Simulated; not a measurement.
# AlSiO2: one candidate of a structure search, part 2 of 3

Aim: relax a trial structure of AlSiO2 and see where it ends.

DFT PBE, scalar-relativistic, plane waves, PAW. Earlier steps stand in the parts before.

### Step 4. Coarse relaxation

input.yaml

```yaml
crystal:
  lattice:
    - [2.61238745, 0.0, 0.0]
    - [-1.30619372, 2.26239389, 0.0]
    - [0.0, 0.0, 4.30657842]
  atoms:
    - { symbol: Al, position: [0.0, 0.0, 0.5] }
    - { symbol: Si, position: [0.0, 0.0, 0.0] }
    - { symbol: O, position: [0.66666667, 0.33333333, 0.20572968] }
    - { symbol: O, position: [0.33333333, 0.66666667, 0.79427032] }
basis:
  ecutwfc: 420
kpoints:
  mp_grid: { grid: [6, 6, 4] }
hamiltonian:
  xc: pbe
scf:
  occupations: { method: gaussian, width: 0.1 }
  lower_state_search: "off"
output:
  forces: true
  stress: true
  eigenvalues: true
relax:
  adjacent_minimum: "off"
  f_tol: 0.04
  max_steps: 70
  cell: { stress_tol: 0.4 }
```

The run is started by

```
$ dft run input.yaml --threads 1 --pin off --max-ram 2048MiB --backend cpu --events-out ev --progress --plain --runs-dir out
```

What it wrote:

```text
Warning: RAYON_NUM_THREADS=1 ignored (pool sized by the plan → 1); use --threads N
Engine: dft, x86_64-unknown-linux-gnu
Pseudopotentials: kind: paw
Pseudopotential: Al, paw, valence charge 3, recommended cutoff 420 eV (normal), Al.paw
Pseudopotential: Si, paw, valence charge 4, recommended cutoff 420 eV (normal), Si.paw
Pseudopotential: O, paw, valence charge 6, recommended cutoff 420 eV (normal), O.paw
Functional definition: PBE
  parameter kappa = 0.804
  parameter beta = 0.06672455060314922
  exchange = pbe_x(kappa = kappa, mu = beta*pi^2/3)
  correlation = pbe_c(beta = beta)
Crystal: 4 atoms, lattice volume = 25.453 Å³
Basis set: ecut = 420 eV, 525 PW (Γ), exchange–correlation on 36×36×60 points (8 copies of the dense FFT grid, shifted against one another)
Bands: 14, of which v1, the nominal top of the filled ones, is band 10 counted from 1 (9 counted from 0)
Symmetry: 12 space group operations
Space group: P-3m1 (ITA 164), of the structure as read, at distance tolerance 2.9e-5 Å
k-points: 24 of 144
Non-local potential: Al, projectors of the file, l = 0: 2, l = 1: 2, l = 2: 1
Non-local potential: Si, projectors of the file, l = 0: 2, l = 1: 2, l = 2: 2
Non-local potential: O, projectors of the file, l = 0: 2, l = 1: 2, l = 2: 1
PAW form: soft (Blöchl's): semilocal exchange-correlation on the pseudo side does not see the compensation charge
PAW one-centre angular grid: Al, 110 points (default); XC on 64 Gauss nodes
PAW one-centre angular grid: Si, 110 points (default); XC on 64 Gauss nodes
PAW one-centre angular grid: O, 110 points (default); XC on 64 Gauss nodes
Initial density: superposition of atomic densities (neutral atoms: chi_scale 0, normalization atom), corrected by the library's trained network
Initial wavefunctions: pseudopotential atomic-orbital guess
Functional: x = pbe(κ = 0.804, μ = 0.2195149727645171), c = pbe(β = 0.06672455060314922)
SCF iter   1: F=—  HF=-2294.679283 eV  |F-HF|=—  |Δ(HF+E_count)|=         —  Δρ=4.22e-2  dr2=3.52e-1  ethr=1.77e-3  ⟨swp⟩=6.0  Hψ=2179  notcnv=0
preconditioner: auto → none  [insulator: Δε(μ)=0.140 eV  Ē_g=18.008 eV  σ=0.100 eV  W_gap=0.65  n_scr=2 (ndim 8)  ℏωp=32.1 eV  f_vac=0.000  D(μ)=1.60/eV (n_scr^D=22)  ε∞_Penn≈4.2]
SCF iter   2: F=—  HF=-2294.587924 eV  |F-HF|=—  |Δ(HF+E_count)|=   9.14e-2  Δρ=1.59e-2  dr2=3.54e-2  ethr=1.77e-3  ⟨swp⟩=2.3  Hψ=668  notcnv=0  defer=4
SCF iter   3: F=—  HF=-2294.581611 eV  |F-HF|=—  |Δ(HF+E_count)|=   6.31e-3  Δρ=5.20e-3  dr2=4.17e-3  ethr=1.86e-4  ⟨swp⟩=2.5  Hψ=551  notcnv=0  defer=4
SCF iter   4: F=—  HF=-2294.580995 eV  |F-HF|=—  |Δ(HF+E_count)|=   6.16e-4  Δρ=1.27e-3  dr2=3.88e-4  ethr=2.20e-5  ⟨swp⟩=2.2  Hψ=480  notcnv=0  defer=4
SCF iter   5: F=—  HF=-2294.580938 eV  |F-HF|=—  |Δ(HF+E_count)|=   5.69e-5  Δρ=1.70e-4  dr2=3.36e-6  ethr=2.04e-6  ⟨swp⟩=2.5  Hψ=485  notcnv=0  defer=4
SCF iter   6: F=—  HF=-2294.580795 eV  |F-HF|=—  |Δ(HF+E_count)|=   1.43e-4  Δρ=2.92e-5  dr2=6.13e-8  ethr=5.26e-10  ⟨swp⟩=5.9  Hψ=1991  notcnv=0
SCF iter   7: F=-2294.580795 eV  HF=-2294.580795 eV  |F-HF|=1.78e-10  |Δ(HF+E_count)|=   5.33e-8  Δρ=2.56e-6  dr2=5.33e-10  ethr=3.23e-10  ⟨swp⟩=2.5  Hψ=1156  notcnv=0
SCF 1 converged in 7 iterations: F = -2294.580795 eV  dr2 = 5.33e-10
relax step   1: F+E_penalty+E_count = -2294.58079475 eV  Δ(F+E_penalty+E_count) = +0.000e0 eV  max|allowed force component| = 2.197e0 eV/Å  Δτ_max = 0.0000 Å  P = +242.160 GPa  Ω = 25.453 Å³  (7 SCF iters, dr2 threshold 1.00e-7 eV, accepted)
[... from here on, the SCF cycles and remarks between the steps are left out, and one step in 2 is shown ...]
relax step   2: F+E_penalty+E_count = -2298.56556596 eV  Δ(F+E_penalty+E_count) = -3.985e0 eV  max|allowed force component| = 2.443e0 eV/Å  Δτ_max = 0.0279 Å  P = +162.775 GPa  Ω = 28.415 Å³  energy of the carried Pulay correction = -1.402e-2 eV  (6 SCF iters, dr2 threshold 4.00e-7 eV, accepted)
relax step   4: F+E_penalty+E_count = -2303.18507332 eV  Δ(F+E_penalty+E_count) = -1.858e0 eV  max|allowed force component| = 1.887e0 eV/Å  Δτ_max = 0.0402 Å  P = +65.292 GPa  Ω = 34.127 Å³  energy of the carried Pulay correction = -3.716e-2 eV  (6 SCF iters, dr2 threshold 4.00e-7 eV, accepted)
relax step   6: F+E_penalty+E_count = -2305.17858060 eV  Δ(F+E_penalty+E_count) = -7.975e-1 eV  max|allowed force component| = 1.326e0 eV/Å  Δτ_max = 0.0508 Å  P = +24.235 GPa  Ω = 37.426 Å³  energy of the carried Pulay correction = -4.865e-2 eV  (6 SCF iters, dr2 threshold 4.00e-7 eV, accepted)
relax step   8: F+E_penalty+E_count = -2305.92917183 eV  Δ(F+E_penalty+E_count) = -1.932e-1 eV  max|allowed force component| = 2.996e-1 eV/Å  Δτ_max = 0.0102 Å  P = +12.626 GPa  Ω = 38.037 Å³  energy of the carried Pulay correction = -5.065e-2 eV  (6 SCF iters, dr2 threshold 4.00e-7 eV, accepted)
relax step  10: F+E_penalty+E_count = -2306.00389229 eV  Δ(F+E_penalty+E_count) = -7.499e-3 eV  max|allowed force component| = 1.368e-2 eV/Å  Δτ_max = 0.0029 Å  P = -0.616 GPa  Ω = 39.651 Å³  energy of the carried Pulay correction = -5.576e-2 eV  (6 SCF iters, dr2 threshold 4.00e-7 eV, accepted)
relax step  12: F+E_penalty+E_count = -2307.44658891 eV  Δ(F+E_penalty+E_count) = -1.442e0 eV  max|allowed force component| = 2.323e-1 eV/Å  Δτ_max = 0.0000 Å  P = +26.397 GPa  Ω = 39.605 Å³  stress off target by 5.50e1 GPa  SCF on the basis re-selected at this cell (its energy is not comparable with the rows above)  (7 SCF iters)
relax step  14: F+E_penalty+E_count = -2308.21946333 eV  Δ(F+E_penalty+E_count) = -3.193e-1 eV  max|allowed force component| = 1.668e-1 eV/Å  Δτ_max = 0.0152 Å  P = +11.056 GPa  Ω = 43.175 Å³  energy of the carried Pulay correction = -2.007e-2 eV  (6 SCF iters, dr2 threshold 4.00e-7 eV, accepted)
relax step  16: F+E_penalty+E_count = -2308.63006144 eV  Δ(F+E_penalty+E_count) = -1.799e-1 eV  max|allowed force component| = 2.054e-1 eV/Å  Δτ_max = 0.0131 Å  P = +3.954 GPa  Ω = 45.453 Å³  energy of the carried Pulay correction = -3.971e-2 eV  (6 SCF iters, dr2 threshold 4.00e-7 eV, accepted)
relax step  18: F+E_penalty+E_count = -2308.87936012 eV  Δ(F+E_penalty+E_count) = -8.752e-2 eV  max|allowed force component| = 6.232e-2 eV/Å  Δτ_max = 0.0150 Å  P = +3.529 GPa  Ω = 46.183 Å³  energy of the carried Pulay correction = -4.669e-2 eV  (6 SCF iters, dr2 threshold 4.00e-7 eV, accepted)
relax step  20: F+E_penalty+E_count = -2308.91351225 eV  Δ(F+E_penalty+E_count) = -1.931e-3 eV  max|allowed force component| = 5.007e-2 eV/Å  Δτ_max = 0.0039 Å  P = +0.265 GPa  Ω = 47.295 Å³  energy of the carried Pulay correction = -5.604e-2 eV  (6 SCF iters, dr2 threshold 4.00e-7 eV, accepted)
relax step  22: F+E_penalty+E_count = -2309.28092335 eV  Δ(F+E_penalty+E_count) = -3.674e-1 eV  max|allowed force component| = 7.672e-2 eV/Å  Δτ_max = 0.0000 Å  P = +6.034 GPa  Ω = 47.325 Å³  stress off target by 1.57e1 GPa  SCF on the basis re-selected at this cell (its energy is not comparable with the rows above)  (7 SCF iters)
relax step  24: F+E_penalty+E_count = -2309.49401247 eV  Δ(F+E_penalty+E_count) = -9.344e-2 eV  max|allowed force component| = 1.054e-2 eV/Å  Δτ_max = 0.0126 Å  P = +3.765 GPa  Ω = 49.558 Å³  energy of the carried Pulay correction = -9.358e-3 eV  (6 SCF iters, dr2 threshold 4.00e-7 eV, accepted)
relax step  26: F+E_penalty+E_count = -2309.60768721 eV  Δ(F+E_penalty+E_count) = -4.494e-2 eV  max|allowed force component| = 1.717e-2 eV/Å  Δτ_max = 0.0108 Å  P = +1.805 GPa  Ω = 51.967 Å³  energy of the carried Pulay correction = -2.350e-2 eV  (6 SCF iters, dr2 threshold 4.00e-7 eV, accepted)
relax step  28: F+E_penalty+E_count = -2309.62635997 eV  Δ(F+E_penalty+E_count) = +3.241e-4 eV  max|allowed force component| = 4.373e-2 eV/Å  Δτ_max = 0.0075 Å  P = +0.239 GPa  Ω = 54.006 Å³  energy of the carried Pulay correction = -3.859e-2 eV  (6 SCF iters, dr2 threshold 4.00e-7 eV, accepted)
relax step  30: F+E_penalty+E_count = -2309.73757274 eV  Δ(F+E_penalty+E_count) = -1.117e-1 eV  max|allowed force component| = 3.562e-2 eV/Å  Δτ_max = 0.0000 Å  P = +1.436 GPa  Ω = 54.084 Å³  stress off target by 4.37e0 GPa  SCF on the basis re-selected at this cell (its energy is not comparable with the rows above)  (6 SCF iters)
relax step  32: F+E_penalty+E_count = -2309.78237692 eV  Δ(F+E_penalty+E_count) = -1.655e-2 eV  max|allowed force component| = 1.163e-2 eV/Å  Δτ_max = 0.0106 Å  P = +0.816 GPa  Ω = 56.661 Å³  energy of the carried Pulay correction = -9.441e-3 eV  (5 SCF iters, dr2 threshold 4.00e-7 eV, accepted)
relax step  34: F+E_penalty+E_count = -2309.78615453 eV  Δ(F+E_penalty+E_count) = +2.806e-3 eV  max|allowed force component| = 2.345e-2 eV/Å  Δτ_max = 0.0089 Å  P = +0.054 GPa  Ω = 59.263 Å³  energy of the carried Pulay correction = -2.274e-2 eV  (5 SCF iters, dr2 threshold 4.00e-7 eV, accepted)
relax step  36: F+E_penalty+E_count = -2309.83334320 eV  Δ(F+E_penalty+E_count) = -5.854e-3 eV  max|allowed force component| = 1.710e-2 eV/Å  Δτ_max = 0.0086 Å  P = +0.362 GPa  Ω = 60.545 Å³  energy of the carried Pulay correction = -4.001e-3 eV  (5 SCF iters, dr2 threshold 4.00e-7 eV, accepted)
relax step  38: F+E_penalty+E_count = -2309.83205880 eV  Δ(F+E_penalty+E_count) = +2.083e-3 eV  max|allowed force component| = 1.076e-2 eV/Å  Δτ_max = 0.0049 Å  P = +0.000 GPa  Ω = 62.718 Å³  energy of the carried Pulay correction = -1.236e-2 eV  (5 SCF iters, dr2 threshold 4.00e-7 eV, accepted)
relax step  40: F+E_penalty+E_count = -2309.84991399 eV  Δ(F+E_penalty+E_count) = -2.623e-4 eV  max|allowed force component| = 1.063e-2 eV/Å  Δτ_max = 0.0082 Å  P = +0.148 GPa  Ω = 64.010 Å³  energy of the carried Pulay correction = -3.778e-3 eV  (5 SCF iters, dr2 threshold 4.00e-7 eV, accepted)
relax step  42: F+E_penalty+E_count = -2309.85740948 eV  Δ(F+E_penalty+E_count) = -1.047e-2 eV  max|allowed force component| = 2.817e-2 eV/Å  Δτ_max = 0.0000 Å  P = +0.173 GPa  Ω = 65.317 Å³  stress off target by 4.55e-1 GPa  SCF on the basis re-selected at this cell (its energy is not comparable with the rows above)  (5 SCF iters)
relax step  44: F+E_penalty+E_count = -2309.85393014 eV  Δ(F+E_penalty+E_count) = +1.599e-3 eV  max|allowed force component| = 8.936e-3 eV/Å  Δτ_max = 0.0029 Å  P = +0.024 GPa  Ω = 67.203 Å³  energy of the carried Pulay correction = -5.476e-3 eV  (6 SCF iters, accepted)
relax step  45: F+E_penalty+E_count = -2309.86047037 eV  Δ(F+E_penalty+E_count) = -6.540e-3 eV  max|allowed force component| = 1.161e-2 eV/Å  Δτ_max = 0.0000 Å  P = +0.081 GPa  Ω = 67.203 Å³  stress off target by 2.36e-1 GPa  SCF on the basis re-selected at this cell (its energy is not comparable with the rows above)  (5 SCF iters)
[... 1 line left out ...]
SCF converged after 5 iterations
Free energy (F): -2309.860470 eV
Harris-Foulkes:  -2309.860470 eV  (|F-HF|=5.05e-9)
Internal energy: -2309.860316 eV  (E = F + TS)
E sigma→0 (E₀):  -2309.860393 eV
Entropy (-TS):   -0.000154 eV (-0.039 meV/atom)
Fermi energy:    5.124998 eV
--- Per-component energies (eV) ---
  E_band       = -99.899719
  E_kinetic    = 425.602337
  E_local      = -3011.168358  (includes V_loc(G=0)·N_el)
  E_nonlocal   = 128.341375
  E_hartree    = 1351.350002
  E_xc         = -244.150586
  E_vxc        = -266.538614  (∫ρ·V_xc dr)
  E_paw        = -1297.235096  (= ΣΔE_a)
  E_vpaw       = -78.841280  (= ΣTr[D̂ρ^β])
  E_aug_tail   = 0.005053  (compensation charges beyond the density's cutoff)
  E_ewald      = 337.394957
  E_smearing   = -0.000154  (= −TS)
  E_closure    = -0.000000  (closes the sum)
  Σ components = -2309.860470   (vs F -2309.860470, Δ=0.00e0)
--- Forces (eV/Å), atoms counted from 1 ---
  atom   1  Al     0.00000000     0.00000000     0.00000000
  atom   2  Si    -0.00000000    -0.00000000     0.00000000
  atom   3  O     -0.00000000    -0.00000000     0.01161095
  atom   4  O      0.00000000     0.00000000    -0.01161095
  max |Σ_I F_I| component: 1.85e-17 eV/Å
--- Stress (GPa, compression-positive) ---
        0.003007      -0.000000      -0.000000
       -0.000000       0.003007       0.000000
       -0.000000       0.000000       0.235785
  P = ⅓ Tr σ = 0.0806 GPa (0.806 kbar)
--- Band table (eV; the first three rows and the last of 24) ---
  k-point 0: bands = ["-20.5590", "-16.8088", "-4.1888", "-4.0181", "-1.3743", "-1.3743", "-0.3090", "-0.3090", "-0.1100", "2.7651", "7.0816", "8.8174", "9.1386", "11.3024"]
  k-point 1: bands = ["-20.5590", "-16.8088", "-4.1755", "-4.0328", "-1.3740", "-1.3740", "-0.3088", "-0.3088", "-0.1005", "2.7437", "7.2278", "8.5276", "9.1876", "11.5128"]
  k-point 2: bands = ["-20.5590", "-16.8088", "-4.1588", "-4.0511", "-1.3743", "-1.3743", "-0.3088", "-0.3088", "-0.0909", "2.7224", "7.4393", "8.2157", "9.2074", "11.7224"]
  k-point 23: bands = ["-16.9331", "-16.9331", "-7.1484", "-5.0286", "-5.0286", "-3.4246", "-0.1203", "-0.1203", "3.9921", "3.9921", "6.2092", "10.5348", "11.2800", "11.9563"]
--- Relaxed structure (38 steps of the walk, 38 accepted, 7 SCFs on fresh bases) ---
  F+E_penalty+E_count = -2309.86047037 eV   max|allowed force component| = 1.161e-2 eV/Å   (the final SCF, on the basis selected at the relaxed cell)
  cell:  # Å, volume = 67.2033 Å³
    - [2.6805143850542397, -2.9620332785070222e-9, 2.3660587558582333e-33]
    - [-1.3402571899619238, 2.321393554147611, 4.439561085243586e-33]
    - [3.9005001434040926e-33, 1.0702878405545564e-32, 10.799994766056328]
  atoms:
    - { symbol: Al, position: [2.7896588639343825e-33, 5.499067199966458e-33, 0.49999999999999994] }
    - { symbol: Si, position: [-4.380719124453651e-34, -1.612221733072701e-33, -1.0070195563609445e-19] }
    - { symbol: O, position: [0.6666666666666665, 0.33333333333333326, 0.08517512244124101] }
    - { symbol: O, position: [0.33333333333333326, 0.6666666666666665, 0.9148248775587594] }
```

It took 70 s on 1 thread of Intel Xeon Platinum 8488C (Sapphire Rapids), shared host; peak memory 0.38 GiB.

The steps of the relaxation:

```
step  energy from step 1 (eV/cell)  largest force component (eV/Å)  pressure (GPa)  volume (Å³)
   1                        0.0000                          2.1966          242.16        25.45
   2                       -3.9848                          2.4435          162.77        28.42
   3                       -6.7464                          2.1606          106.04        31.31
   4                       -8.6043                          1.8867           65.29        34.13
   5                       -9.8003                          1.7210           36.98        36.54
   6                      -10.5978                          1.3260           24.24        37.43
   7                      -11.1552                          0.1837           14.75        38.41
   8                      -11.3484                          0.2996           12.63        38.04
   9                      -11.4156                          0.1838            4.99        39.00
  10                      -11.4231                          0.0137           -0.62        39.65
  11                      -11.4237                          0.0073            0.00        39.60
  12                      -12.8658                          0.2323           26.40        39.60
  13                      -13.3194                          0.1748           17.38        41.52
  14                      -13.6387                          0.1668           11.06        43.17
  15                      -13.8694                          0.1250            6.98        44.50
  16                      -14.0493                          0.2054            3.95        45.45
  17                      -14.2110                          0.0857            4.42        45.58
  18                      -14.2986                          0.0623            3.53        46.18
  19                      -14.3308                          0.0046            0.14        47.25
  20                      -14.3327                          0.0501            0.27        47.29
  21                      -14.3327                          0.0054            0.00        47.33
  22                      -14.7001                          0.0767            6.03        47.33
  23                      -14.8198                          0.0520            5.13        48.33
  24                      -14.9132                          0.0105            3.76        49.56
  25                      -14.9820                          0.0228            2.79        50.74
  26                      -15.0269                          0.0172            1.80        51.97
  27                      -15.0459                          0.0036            0.64        53.23
  28                      -15.0456                          0.0437            0.24        54.01
  29                      -15.0451                          0.0304           -0.27        54.08
  30                      -15.1568                          0.0356            1.44        54.08
  31                      -15.1850                          0.0290            1.20        55.32
  32                      -15.2016                          0.0116            0.82        56.66
  33                      -15.2082                          0.0228            0.41        57.99
  34                      -15.2054                          0.0234            0.05        59.26
  35                      -15.2467                          0.0283            0.53        59.26
  36                      -15.2525                          0.0171            0.36        60.54
  37                      -15.2533                          0.0136            0.16        61.89
  38                      -15.2513                          0.0108            0.00        62.72
  39                      -15.2689                          0.0053            0.18        62.72
  40                      -15.2691                          0.0106            0.15        64.01
  41                      -15.2661                          0.0240            0.08        65.32
  42                      -15.2766                          0.0282            0.17        65.32
  43                      -15.2747                          0.0270            0.11        66.62
  44                      -15.2731                          0.0089            0.02        67.20
  45                      -15.2797                          0.0116            0.08        67.20
```

Step 1 is the start. Steps 12, 22, 30, 35, 39, 42, 45 each repeat the geometry before them on a plane-wave basis chosen anew, so the energy can jump there without any move. The walk judges its steps with a correction for the finite basis (Pulay term) that this column leaves out, so accepted steps can climb here and lower ones be refused.

|  | before | after | change |
| --- | --- | --- | --- |
| a (Å) | 2.612 | 2.681 | +2.6 % |
| b (Å) | 2.612 | 2.681 | +2.6 % |
| c (Å) | 4.307 | 10.800 | +150.8 % |
| volume (Å³/atom) | 6.36 | 16.80 | +164.0 % |
| shortest distance (Å) | 1.749 | 1.800 | +2.9 % |
| space group (0.01 Å) | P-3m1 | P-3m1 | same |

The end holds layers, chains or molecules that no bond joins, and this functional has no dispersion term, so the space between them comes out too large.

The run keeps the 12 symmetry operations of the start, so it could not have lowered the symmetry.

### Step 5. Spin check on a coarse mesh

input.yaml

```yaml
crystal:
  lattice:
    - [2.6805143851, 0.0, 0.0]
    - [-1.3402571925, 2.3213935527, 0.0]
    - [0.0, 0.0, 10.7999947661]
  atoms:
    - { symbol: Al, position: [0.0, 0.0, 0.5] }
    - { symbol: Si, position: [0.0, 0.0, 0.0] }
    - { symbol: O, position: [0.6666666667, 0.3333333333, 0.0851751224], spin: 1.0 }
    - { symbol: O, position: [0.3333333333, 0.6666666667, 0.9148248776], spin: 1.0 }
basis:
  ecutwfc: 420
kpoints:
  mp_grid: { grid: [6, 6, 2] }
hamiltonian:
  xc: pbe
scf:
  occupations: { method: gaussian, width: 0.1 }
  lower_state_search: "off"
output:
  forces: true
  stress: true
  eigenvalues: true
  populations: true
magnetization:
  spin_polarized: true
```

The run is started by

```
$ dft run input.yaml --threads 1 --pin off --max-ram 2048MiB --backend cpu --events-out ev --progress --plain --runs-dir out
```

What it wrote, cut to the lines that bear on the results:

```text
[...]
SCF converged after 14 iterations
Magnetization: -0.0000 μB (9.5000 up, 9.5000 down)
Absolute magnetization: 0.0000 μB (∫|ρ↑−ρ↓|, with the PAW one-centre terms)
Spin contamination: 0.0000 ħ² per cell (⟨S²⟩ above its minimum at these occupations)
[...]
--- Band table (eV; the first three rows and the last of 28) ---
  k-point 0 ↑: bands = ["-20.5590", "-16.8088", "-4.1887", "-4.0181", "-1.3743", "-1.3743", "-0.3090", "-0.3090", "-0.1100", "2.7651", "7.0816", "8.8173", "9.1386", "11.3024", "14.1850"]
[...]
--- Löwdin populations: 4 sites ---
  site symbol       q [e]    m [muB]
     0     Al      2.9366    -0.0000
     1     Si      2.3672    -0.0000
     2      O      6.7006     0.0000
     3      O      6.7006     0.0000
  spilling = 0.015521 (of n_electrons = 19.000000)
```

Wall time 4.9 s (1 thread of Intel Xeon Platinum 8488C (Sapphire Rapids), shared host); peak memory 0.36 GiB.

Per atom:

| atom | Löwdin electrons |
| --- | --- |
| Al1 | 2.94 |
| Si2 | 2.37 |
| O3 | 6.70 |
| O4 | 6.70 |

The Löwdin counts miss 0.30 of the 19 electrons, which the atomic orbitals do not span, so they are no charges.

The same cell is solved with trial moments on O. The largest site moment that stays is 0.00 μB and the cell's total 0.00 μB. The workflow keeps spin only above 0.25 μB on a site, so the next run goes without spin.

[end of part 2 of 3]
